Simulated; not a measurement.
**CH5BFNSi: geometry optimisation from a Python script**

What geometry does CH5BFNSi take? The task is a geometry optimisation, for CH5BFNSi.

Computed with the Python package of the program. Level of theory: CAM-B3LYP/6-31G*.

### 1 The system

Bond lengths: B1–C2 1.555 Å, C2–F3 1.364 Å, C2–N4 1.408 Å, C2–Si5 1.837 Å, N4–Si5 1.775 Å, B1–H6 1.200 Å, B1–H7 1.193 Å, N4–H8 1.076 Å, Si5–H9 1.433 Å, Si5–H10 1.470 Å. Angles (14 of 18 angles, heavy atoms first): B1–C2–F3 116.5°, B1–C2–N4 119.8°, B1–C2–Si5 118.5°, F3–C2–N4 111.3°, F3–C2–Si5 115.9°, N4–C2–Si5 64.7°, C2–N4–Si5 69.4°, C2–Si5–N4 45.8°, C2–B1–H6 123.3°, C2–B1–H7 120.7°, C2–N4–H8 110.3°, Si5–N4–H8 106.2°, C2–Si5–H9 116.8°, C2–Si5–H10 116.5°.

The script reads ch5bfnsi.xyz:

```xyz
10

B    -0.66880    0.40490    1.33760
C     0.01460   -0.57330    0.34070
F     0.41810   -1.77420    0.84590
N    -0.49740   -0.71350   -0.96350
Si    1.06480    0.12810   -0.99370
H    -0.11900    1.36630    1.80030
H    -1.81130    0.25900    1.64800
H    -1.24560    0.03620   -1.15300
H     2.06670   -0.73320   -1.54870
H     0.86120    1.54860   -1.31060
```

### 2 The code

File opt_ch5bfnsi.py:

```python
"""Geometry optimisation of CH5BFNSi."""

import itertools

import dft as az
from ase.data import atomic_numbers, covalent_radii
import numpy as np
import pandas as pd

geometry = az.Crystal.molecule_from_extxyz("ch5bfnsi.xyz")

job = (
    geometry.calculation()
    .basis(gaussian="6-31G*")
    .functional("cam_b3lyp")
)
symbols = [site.symbol for site in geometry.cartesian_sites]
start = np.array([site.position_ang for site in geometry.cartesian_sites], dtype=float)
def progress(event):
    if event["event"] == "relax_step":
        row = event["data"]
        print(f"step {row['step']:3d}  E = {row['lagrangian_ev']:.6f} eV  largest force component {row['allowed_force_max_ev_ang']:.4f} eV/A")


summary = job.relax(force_tolerance=0.02, max_steps=100).session().plan().execute(on_event=progress).report
end = np.array(summary["positions_ang"])

for key in ("converged", "free_energy_ev", "reference_energy_ev", "n_frozen", "n_occupied", "n_virtual"):
    print(f"{key:22s} {summary[key]}")

# pairs closer than 1.2 times the sum of covalent radii, before or after
radius = [covalent_radii[atomic_numbers[s]] for s in symbols]
span = lambda where, i, j: np.linalg.norm(where[i] - where[j])
bonded = [(i, j) for i, j in itertools.combinations(range(len(symbols)), 2) if min(span(start, i, j), span(end, i, j)) < 1.2 * (radius[i] + radius[j])]
print("pair        before    after (A)")
for i, j in bonded:
    print(f"{symbols[i]}{i}-{symbols[j]}{j}".ljust(10), f"{span(start, i, j):8.4f} {span(end, i, j):8.4f}")

charges = summary["charge_distribution"]
table = pd.DataFrame({"atom": symbols, "mulliken": charges["mulliken_charges_e"], "lowdin": charges["lowdin_charges_e"]})
print(table.round(3).to_string())
print("dipole (e A):", np.round(charges["dipole_moment_e_ang"], 4) + 0.0)
with open("ch5bfnsi_opt.xyz", "w") as handle:
    handle.write(f"{len(symbols)}\nrelaxed CH5BFNSi\n")
    handle.writelines(f"{s:2s} {x:11.6f} {y:11.6f} {z:11.6f}\n" for s, (x, y, z) in zip(symbols, end))
```

### 3 Running it

Run with:

```console
$ python opt_ch5bfnsi.py
```

Log:

```text
step   1  E = -13873.347681 eV  largest force component 2.3533 eV/A
step   2  E = -13873.730711 eV  largest force component 1.4375 eV/A
step   3  E = -13873.872917 eV  largest force component 1.0831 eV/A
step   4  E = -13873.914950 eV  largest force component 1.0913 eV/A
step   5  E = -13874.055168 eV  largest force component 0.4642 eV/A
step   6  E = -13874.135973 eV  largest force component 0.3167 eV/A
step   7  E = -13874.196438 eV  largest force component 0.1707 eV/A
step   8  E = -13874.238547 eV  largest force component 0.3787 eV/A
step   9  E = -13874.296674 eV  largest force component 0.4504 eV/A
step  10  E = -13874.357369 eV  largest force component 0.3542 eV/A
step  11  E = -13874.400917 eV  largest force component 0.5004 eV/A
step  12  E = -13874.393785 eV  largest force component 0.9372 eV/A
step  13  E = -13874.437108 eV  largest force component 0.5542 eV/A
step  14  E = -13874.472696 eV  largest force component 0.3097 eV/A
step  15  E = -13874.513560 eV  largest force component 0.3015 eV/A
step  16  E = -13874.568155 eV  largest force component 0.2585 eV/A
step  17  E = -13874.605092 eV  largest force component 0.3389 eV/A
step  18  E = -13874.614985 eV  largest force component 0.3890 eV/A
step  19  E = -13874.635735 eV  largest force component 0.3473 eV/A
step  20  E = -13874.659000 eV  largest force component 0.4543 eV/A
step  21  E = -13874.721156 eV  largest force component 0.5870 eV/A
step  22  E = -13874.822663 eV  largest force component 1.2496 eV/A
step  23  E = -13875.011680 eV  largest force component 1.7811 eV/A
step  24  E = -13875.198778 eV  largest force component 2.1442 eV/A
step  25  E = -13875.339673 eV  largest force component 2.1170 eV/A
step  26  E = -13875.534681 eV  largest force component 0.9942 eV/A
step  27  E = -13875.596581 eV  largest force component 1.0617 eV/A
step  28  E = -13875.637871 eV  largest force component 0.7128 eV/A
step  29  E = -13875.573867 eV  largest force component 2.8536 eV/A
step  30  E = -13875.652871 eV  largest force component 0.2943 eV/A
step  31  E = -13875.652782 eV  largest force component 0.3980 eV/A
step  32  E = -13875.656025 eV  largest force component 0.0983 eV/A
step  33  E = -13875.657608 eV  largest force component 0.0926 eV/A
step  34  E = -13875.658272 eV  largest force component 0.0176 eV/A
converged              True
free_energy_ev         -13875.658383635606
reference_energy_ev    -13875.658383635606
n_frozen               0
n_occupied             [23, 23]
n_virtual              [66, 66]
pair        before    after (A)
B0-C1        1.5549   1.6037
B0-Si4       2.9184   2.0443
B0-H5        1.2003   1.2040
B0-H6        1.1929   1.2035
C1-F2        1.3639   1.3168
C1-N3        1.4081   1.2992
C1-Si4       1.8373   2.3576
N3-Si4       1.7747   1.8746
N3-H7        1.0760   1.0169
Si4-H8       1.4331   1.4874
Si4-H9       1.4696   1.4875
  atom  mulliken  lowdin
0    B    -0.211  -0.591
1    C     0.491   0.046
2    F    -0.224   0.101
3    N    -0.628  -0.192
4   Si     0.405   0.400
5    H    -0.018   0.060
6    H    -0.018   0.059
7    H     0.338   0.258
8    H    -0.067  -0.071
9    H    -0.068  -0.071
dipole (e A): [-0.0798 -0.2815 -0.6528]
```

Wall time 3.3 min (1 thread of Arm Neoverse V1, shared host); peak memory 0.32 GiB.

File ch5bfnsi_opt.xyz afterwards:

```xyz
10
relaxed CH5BFNSi
B    -0.066300    0.332453    1.216953
C    -0.832210   -0.654228    0.211099
F    -1.850314   -1.466053    0.406658
N    -0.315373   -0.597372   -0.979531
Si    0.989164    0.661593   -0.502639
H    -0.773435    1.231269    1.593288
H     0.496580   -0.259476    2.100822
H    -0.665333   -1.148432   -1.759213
H     2.294450    0.040357   -0.852835
H     0.806070    1.808789   -1.431602
```

Lines on the test bed's own set-up are left out of the output.

### 4 What the engine kept of the run

The report of the run holds:

```csv
item,value
SCF cycles in all,255
orbitals,89
total energy (eV),-13875.65838
```

### 5 Path of the relaxation

Step by step:

| step | E - E(step 1) (eV) | largest force component (eV/Å) |
| --- | --- | --- |
| 1 | 0.0000 | 2.3533 |
| 2 | -0.3830 | 1.4375 |
| 3 | -0.5252 | 1.0831 |
| 4 | -0.5673 | 1.0913 |
| 5 | -0.7075 | 0.4642 |
| 6 | -0.7883 | 0.3167 |
| 7 | -0.8488 | 0.1707 |
| 8 | -0.8909 | 0.3787 |
| 9 | -0.9490 | 0.4504 |
| 10 | -1.0097 | 0.3542 |
| 11 | -1.0532 | 0.5004 |
| 12 | -1.0461 | 0.9372 |
| 13 | -1.0894 | 0.5542 |
| 14 | -1.1250 | 0.3097 |
| 15 | -1.1659 | 0.3015 |
| 16 | -1.2205 | 0.2585 |
| 17 | -1.2574 | 0.3389 |
| 18 | -1.2673 | 0.3890 |
| 19 | -1.2881 | 0.3473 |
| 20 | -1.3113 | 0.4543 |
| 21 | -1.3735 | 0.5870 |
| 22 | -1.4750 | 1.2496 |
| 23 | -1.6640 | 1.7811 |
| 24 | -1.8511 | 2.1442 |
| 25 | -1.9920 | 2.1170 |
| 26 | -2.1870 | 0.9942 |
| 27 | -2.2489 | 1.0617 |
| 28 | -2.2902 | 0.7128 |
| 29 | -2.2262 | 2.8536 |
| 30 | -2.3052 | 0.2943 |
| 31 | -2.3051 | 0.3980 |
| 32 | -2.3083 | 0.0983 |
| 33 | -2.3099 | 0.0926 |
| 34 | -2.3106 | 0.0176 |

Step 1 is the start. Steps 12, 29, 31 were tried and not accepted.

Before: Bond lengths: B1–C2 1.555 Å, C2–F3 1.364 Å, C2–N4 1.408 Å, C2–Si5 1.837 Å, N4–Si5 1.775 Å, B1–H6 1.200 Å, B1–H7 1.193 Å, N4–H8 1.076 Å, Si5–H9 1.433 Å, Si5–H10 1.470 Å. Angles (14 of 18 angles, heavy atoms first): B1–C2–F3 116.5°, B1–C2–N4 119.8°, B1–C2–Si5 118.5°, F3–C2–N4 111.3°, F3–C2–Si5 115.9°, N4–C2–Si5 64.7°, C2–N4–Si5 69.4°, C2–Si5–N4 45.8°, C2–B1–H6 123.3°, C2–B1–H7 120.7°, C2–N4–H8 110.3°, Si5–N4–H8 106.2°, C2–Si5–H9 116.8°, C2–Si5–H10 116.5°.

After: Bond lengths: B1–C2 1.604 Å, C2–F3 1.317 Å, C2–N4 1.299 Å, B1–Si5 2.044 Å, N4–Si5 1.875 Å, B1–H6 1.204 Å, B1–H7 1.204 Å, N4–H8 1.017 Å, Si5–H9 1.487 Å, Si5–H10 1.487 Å. Angles (14 of 18 angles, heavy atoms first): B1–C2–F3 131.0°, B1–C2–N4 111.0°, F3–C2–N4 118.1°, C2–B1–Si5 79.5°, C2–N4–Si5 94.2°, B1–Si5–N4 75.3°, C2–B1–H6 112.0°, C2–B1–H7 112.4°, Si5–B1–H6 116.5°, Si5–B1–H7 117.1°, C2–N4–H8 122.8°, Si5–N4–H8 143.0°, B1–Si5–H9 125.7°, B1–Si5–H10 125.9°.

### 6 What came out

```
                    quantity           value
                total energy  -13875.6584 eV
               dipole moment          3.44 D
     moves of the relaxation              30
               energy gained        2.311 eV
last largest force component     0.0176 eV/Å
```

**Reading.** The relaxation took 30 moves; the largest shift is 2.408 Å, of atom 7 (H). So large a move can change the bonding: the results belong to the relaxed structure. Notes:
- The end point is the stationary point reached from this start; no frequency run checks that it is a minimum, and the basis set is modest.
- The Löwdin charges here are taken after orthogonalising the functions within each atom; they differ from plain Löwdin charges, and their signs can be unphysical.
- The bonding changed during the relaxation, so the end is another isomer than the start names.
